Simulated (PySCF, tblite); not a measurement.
# C₃H₁₁BFP: geometry, infrared bands and NMR shifts

What infrared bands and NMR shifts should C₃H₁₁BFP (`C[B-](C)(C)[PH2+]F`) show?

Computed with tblite 0.8.0 and PySCF 2.14.0, with density-fitted response routines of our own, on a single molecule in the gas phase. Atoms count from 0, in the outputs and in this text.

## (1) Starting geometry

17 atoms, charge 0, multiplicity 1; geometry from: force field or distance geometry start.

Bonds of the start (Å): C0–B1 1.61, B1–C2 1.61, B1–C3 1.61, B1–P4 1.91, P4–F5 1.68, C0–H6 1.12, C0–H7 1.10, C0–H8 1.11, C2–H9 1.11, C2–H10 1.12, C2–H11 1.10, C3–H12 1.11, C3–H13 1.11, C3–H14 1.11, P4–H15 1.41, P4–H16 1.41.

## (2) Geometry optimisation with GFN2-xTB

Job settings and geometry (Å):

```
{"job": {"kind": "relax", "xc": "GFN2-xTB", "basis": "xTB"}, "charge": 0, "multiplicity": 1}
C     -1.367000    -0.605200     0.652400
B     -0.074200     0.072900    -0.016500
C      0.250900     1.471500     0.714900
C     -0.313900     0.310800    -1.589200
P      1.417400    -1.095700     0.237200
F      1.106800    -2.564000    -0.514500
H     -2.252000     0.070500     0.526000
H     -1.589600    -1.569300     0.167400
H     -1.203900    -0.780900     1.738100
H      0.413400     1.318100     1.801200
H     -0.619900     2.165800     0.582200
H      1.142200     1.936900     0.267100
H     -1.180100     0.987300    -1.725900
H      0.593500     0.754300    -2.046400
H     -0.530700    -0.654700    -2.081000
H      1.634800    -1.299100     1.617200
H      2.565300    -0.507100    -0.340200
```

Launch:

```
$ OMP_NUM_THREADS=1 python probes_run.py task.json out
```

This one command runs all jobs of the session in turn.

Standard output:

```text
step      E/eV     max force
  0    -557.84904    1.846
  1    -558.04774    1.525
  2    -558.34441    0.921
  3    -558.42197    0.775
  4    -558.51665    0.547
  5    -558.54017    0.488
  6    -558.58845    0.435
  7    -558.60695    0.294
  8    -558.62570    0.291
  9    -558.63666    0.202
 10    -558.64175    0.123
 11    -558.64342    0.091
 12    -558.64473    0.071
 13    -558.64626    0.105
 14    -558.64757    0.094
 15    -558.64827    0.041
 16    -558.64858    0.039
 17    -558.64885    0.047
 18    -558.64916    0.058
 19    -558.64941    0.041
 20    -558.64957    0.032
 21    -558.64973    0.033
 22    -558.64996    0.057
 23    -558.65032    0.079
 24    -558.65072    0.075
 25    -558.65106    0.043
 26    -558.65132    0.042
 27    -558.65157    0.050
 28    -558.65186    0.043
 29    -558.65210    0.030
 30    -558.65225    0.026
 31    -558.65236    0.025
 32    -558.65245    0.029
 33    -558.65255    0.026
 34    -558.65264    0.025
 35    -558.65276    0.034
 36    -558.65301    0.067
 37    -558.65353    0.108
 38    -558.65442    0.141
 39    -558.65547    0.132
 40    -558.65631    0.069
 41    -558.65658    0.035
 42    -558.65667    0.033
 43    -558.65686    0.035
 44    -558.65712    0.044
 45    -558.65738    0.036
 46    -558.65751    0.024
 47    -558.65757    0.017
 48    -558.65759    0.013
 49    -558.65763    0.013
 50    -558.65766    0.014
 51    -558.65768    0.011
 52    -558.65769    0.006
```

Relaxation path: (not every step is listed)

```csv
step,energy from step 0 (eV),largest force (eV/Å)
0,0.0000,1.8461
1,-0.1987,1.5249
2,-0.4954,0.9209
3,-0.5729,0.7750
4,-0.6676,0.5466
5,-0.6911,0.4879
6,-0.7394,0.4353
7,-0.7579,0.2942
8,-0.7767,0.2910
11,-0.7944,0.0907
14,-0.7985,0.0937
17,-0.7998,0.0470
20,-0.8005,0.0320
23,-0.8013,0.0793
26,-0.8023,0.0416
29,-0.8031,0.0301
32,-0.8034,0.0289
35,-0.8037,0.0335
38,-0.8054,0.1413
41,-0.8075,0.0354
44,-0.8081,0.0441
47,-0.8085,0.0173
48,-0.8086,0.0132
49,-0.8086,0.0133
50,-0.8086,0.0141
51,-0.8086,0.0112
52,-0.8087,0.0062
```

Close pairs (by a distance rule), those that changed most:

| bond | before (Å) | after (Å) | change (Å) |
| --- | --- | --- | --- |
| B1–P4 | 1.912 | 2.013 | +0.101 |
| P4–F5 | 1.679 | 1.608 | -0.071 |
| C2–H10 | 1.122 | 1.088 | -0.034 |
| C0–H6 | 1.121 | 1.088 | -0.033 |
| C0–H8 | 1.112 | 1.091 | -0.021 |
| P4–H16 | 1.413 | 1.393 | -0.020 |
| C3–H12 | 1.108 | 1.088 | -0.020 |
| C2–H9 | 1.109 | 1.090 | -0.019 |

The final coordinates are the input of the step that follows.

## (3) Harmonic vibrations with GFN2-xTB

Job settings and geometry (Å):

```
{"job": {"kind": "ir", "xc": "GFN2-xTB", "basis": "xTB"}, "charge": 0, "multiplicity": 1}
C     -1.396658    -0.625827     0.693375
B     -0.194978     0.209267    -0.009414
C      0.201859     1.590704     0.741055
C     -0.293305     0.316573    -1.626013
P      1.381434    -1.016709     0.244366
F      1.076932    -2.424285    -0.470352
H     -2.341609    -0.094704     0.599153
H     -1.543402    -1.605605     0.237631
H     -1.233612    -0.783010     1.760528
H      0.384263     1.453239     1.806979
H     -0.602631     2.317405     0.655165
H      1.090063     2.059552     0.317431
H     -1.143674     0.927849    -1.920674
H      0.588872     0.776540    -2.073275
H     -0.430547    -0.656124    -2.099466
H      1.802883    -1.573282     1.449978
H      2.647112    -0.859552    -0.316379
```

Standard output:

```text
mode    cm-1     km/mol
  1      51.1      0.71
  2      70.7     16.65
  3      82.8      1.16
  4     149.6      0.06
  5     171.3      0.23
  6     174.6      0.02
  7     210.3      0.22
  8     239.0      1.93
  9     262.2      0.09
 10     308.5      1.73
 11     342.7     17.99
 12     357.0      0.06
 13     671.6      9.95
 14     754.4    156.91
 15     818.1      0.71
 16     822.1      7.47
 17     839.7      0.34
 18     848.6     21.51
 19     873.1     30.07
 20     877.2      2.45
 21     915.2    126.70
 22     975.4    243.20
 23    1090.2     52.53
 24    1099.6     79.01
 25    1109.1     95.04
 26    1397.2     10.24
 27    1399.8      8.21
 28    1412.8      0.60
 29    1508.3      1.29
 30    1512.1      0.93
 31    1516.7      0.07
 32    1521.8      0.75
 33    1523.6      1.19
 34    1527.8      1.58
 35    2277.9    179.56
 36    2299.6    279.06
 37    2983.9     17.35
 38    2988.7     51.25
 39    2994.7    117.20
 40    2996.7      8.82
 41    2999.6     82.77
 42    3003.0     56.46
 43    3031.7     16.78
 44    3034.6     37.01
 45    3041.9     58.71
```

Which atoms move in the most intense modes:

| cm⁻¹ | km/mol | atoms |
| --- | --- | --- |
| 754 | 156.9 | F5 61 %, P4 39 % |
| 915 | 126.7 | H16 37 %, H15 36 % |
| 975 | 243.2 | B1 20 %, H10 10 % |
| 1109 | 95.0 | B1 43 %, H15 13 %, H16 13 % |
| 2278 | 179.6 | H16 50 %, H15 47 % |
| 2300 | 279.1 | H15 50 %, H16 47 % |
| 2995 | 117.2 | H9 44 %, H11 36 % |
| 3000 | 82.8 | H14 40 %, H7 32 % |

## (4) Nuclear shieldings: PBE0/pcSseg-1

The job, as its differences from that of step 3:

```diff
@@ -1,2 +1,2 @@
-{"job": {"kind": "ir", "xc": "GFN2-xTB", "basis": "xTB"}, "charge": 0, "multiplicity": 1}
+{"job": {"kind": "nmr", "xc": "PBE0", "basis": "pcSseg-1"}, "charge": 0, "multiplicity": 1}
 C     -1.396658    -0.625827     0.693375
```

Method: GIAO PBE0/pcSseg-1 NMR shielding, non-relativistic, gas phase.

Standard output:

```text
coarse grid: 13880 points
cycle   1  E = -586.3620107178  dE =  4.123e-01  |g| = 7.635e-01  |ddm| = 3.479e+00
cycle   2  E = -586.2159168115  dE =  1.461e-01  |g| = 1.106e+00  |ddm| = 1.964e+00
cycle   3  E = -586.5047782174  dE = -2.889e-01  |g| = 5.539e-02  |ddm| = 1.257e+00
cycle   4  E = -586.5051384953  dE = -3.603e-04  |g| = 3.918e-02  |ddm| = 8.900e-02
cycle   5  E = -586.5054364628  dE = -2.980e-04  |g| = 8.962e-03  |ddm| = 4.398e-02
cycle   6  E = -586.5054540189  dE = -1.756e-05  |g| = 1.762e-03  |ddm| = 1.131e-02
cycle   7  E = -586.5054547460  dE = -7.271e-07  |g| = 4.558e-04  |ddm| = 2.246e-03
final grid: 127456 points
cycle   8  E = -586.5448682202  dE = -3.879e-05  |g| = 8.676e-03  |ddm| = 3.206e-02
cycle   9  E = -586.5448560800  dE =  1.214e-05  |g| = 1.098e-02  |ddm| = 2.012e-02
cycle  10  E = -586.5448884213  dE = -3.234e-05  |g| = 4.909e-04  |ddm| = 1.174e-02
cycle  11  E = -586.5448884720  dE = -5.068e-08  |g| = 1.928e-04  |ddm| = 8.276e-04
cycle  12  E = -586.5448884777  dE = -5.741e-09  |g| = 6.551e-05  |ddm| = 2.058e-04
cycle  13  E = -586.5448884786  dE = -8.217e-10  |g| = 1.321e-05  |ddm| = 7.451e-05
converged SCF energy = -586.5448884786

GIAO shielding tensors (ppm)
atom      isotropic    diamagn.    paramagn.     s11        s22        s33       span
  0 C      180.231     248.671     -68.440    170.806    177.904    191.983     21.178
  1 B      112.603     181.602     -68.999     99.647    108.421    129.741     30.094
  2 C      183.779     249.036     -65.257    173.124    186.792    191.423     18.299
  3 C      180.309     248.643     -68.333    170.885    177.987    192.055     21.170
  4 P      224.022     963.719    -739.696    -17.170    250.054    439.183    456.353
  5 F      465.473     473.003      -7.530    378.248    479.354    538.816    160.567
  6 H       31.420      30.643       0.777     27.639     28.585     38.035     10.396
  7 H       31.359      31.008       0.351     27.185     29.954     36.938      9.753
  8 H       31.800      30.999       0.801     28.042     29.000     38.359     10.316
  9 H       32.162      30.974       1.188     27.827     29.984     38.675     10.847
 10 H       31.514      30.599       0.914     28.112     28.434     37.996      9.884
 11 H       32.163      30.975       1.188     27.826     29.981     38.681     10.855
 12 H       31.427      30.642       0.784     27.644     28.594     38.042     10.398
 13 H       31.803      30.991       0.813     28.039     29.000     38.371     10.332
 14 H       31.363      31.000       0.364     27.185     29.957     36.948      9.763
 15 H       24.736      28.692      -3.956     19.876     24.544     29.788      9.911
 16 H       24.729      28.680      -3.950     19.866     24.535     29.786      9.919
```

Wall time 1.8 min (1 thread, shared host).

Shifts follow as δ = σ(reference) − σ, with reference shieldings (ppm) from runs at the same level and on the same kind of geometry: 1H TMS 31.72, 13C TMS 186.9, 19F CFCl3 170.9, 31P H3PO4 318.4, 11B BF3·OEt2 100.1. The references are single molecules in the gas phase, so shifts against H2O, NH3, PH3, H3PO4 or CFCl3 are not on the usual liquid scales and can be off by tens of ppm. Atoms listed in one row are averaged.

```csv
atoms,environment,σ (ppm),δ (ppm),δ scaled to CDCl3
"C0, C2, C3",methyl carbon bonded to B,181.4,5.5,3.4
"H15, H16","hydrogen on a phosphorus bonded to B, F",24.73,6.98,–
"H6, H7, H8, H9, H10 and 4 more",hydrogen on a methyl carbon bonded to B,31.67,0.05,0.15
B1,"boron bonded to 3 C, P",112.6,-12.5,–
P4,"phosphorus bonded to B, F, 2 H",224.0,94.4,–
F5,fluorine bonded to P,465.5,-294.5,–
```

The scaled column applies a straight-line fit of computed shieldings to shifts measured in CDCl3, and one for carbons that bear F (root-mean-square error 0.16 ppm for H, 1.9 ppm for C).

The run also stored atomic charges by several schemes (e):

| atoms | Mulliken | IAO | Hirshfeld | ESP fit |
| --- | --- | --- | --- | --- |
| C0, C2, C3 | -0.41 | -0.55 | -0.20 | -0.59 |
| B1 | -0.14 | -0.05 | 0.03 | 0.59 |
| P4 | 0.65 | 1.02 | 0.45 | 0.49 |
| F5 | -0.39 | -0.49 | -0.13 | -0.25 |

Mayer bond orders: C0–B1 1.00, B1–C2 1.00, B1–C3 1.00, B1–P4 0.69, P4–F5 0.88.

## (5) What came out

```
                                                               quantity                  value
                              strongest single infrared mode (GFN2-xTB)  2300 cm⁻¹, 279 km/mol
                                           zero-point energy (GFN2-xTB)          84.5 kcal/mol
13C shifts against TMS (PBE0/pcSseg-1, means over atoms taken as alike)                5.5 ppm
 1H shifts against TMS (PBE0/pcSseg-1, means over atoms taken as alike)         6.98, 0.05 ppm
                            11B shifts against BF3·OEt2 (PBE0/pcSseg-1)              -12.5 ppm
                               31P shifts against H3PO4 (PBE0/pcSseg-1)               94.4 ppm
                               19F shifts against CFCl3 (PBE0/pcSseg-1)             -294.5 ppm
```

The optimisation took 52 steps and gained 0.809 eV; among the close pairs (by a distance rule), B1–P4 changed most, from 1.912 to 2.013 Å. No mode is imaginary among the 45: a minimum at this level. The strongest single mode, at 2300 cm⁻¹, moves mainly H15 and H16. Unscaled tight-binding wavenumbers are off by several per cent, some by more. Its intensities can rank the bands wrongly. At PBE0/pcSseg-1: The largest span, 456 ppm, is at P4, where the paramagnetic term is -740 ppm.
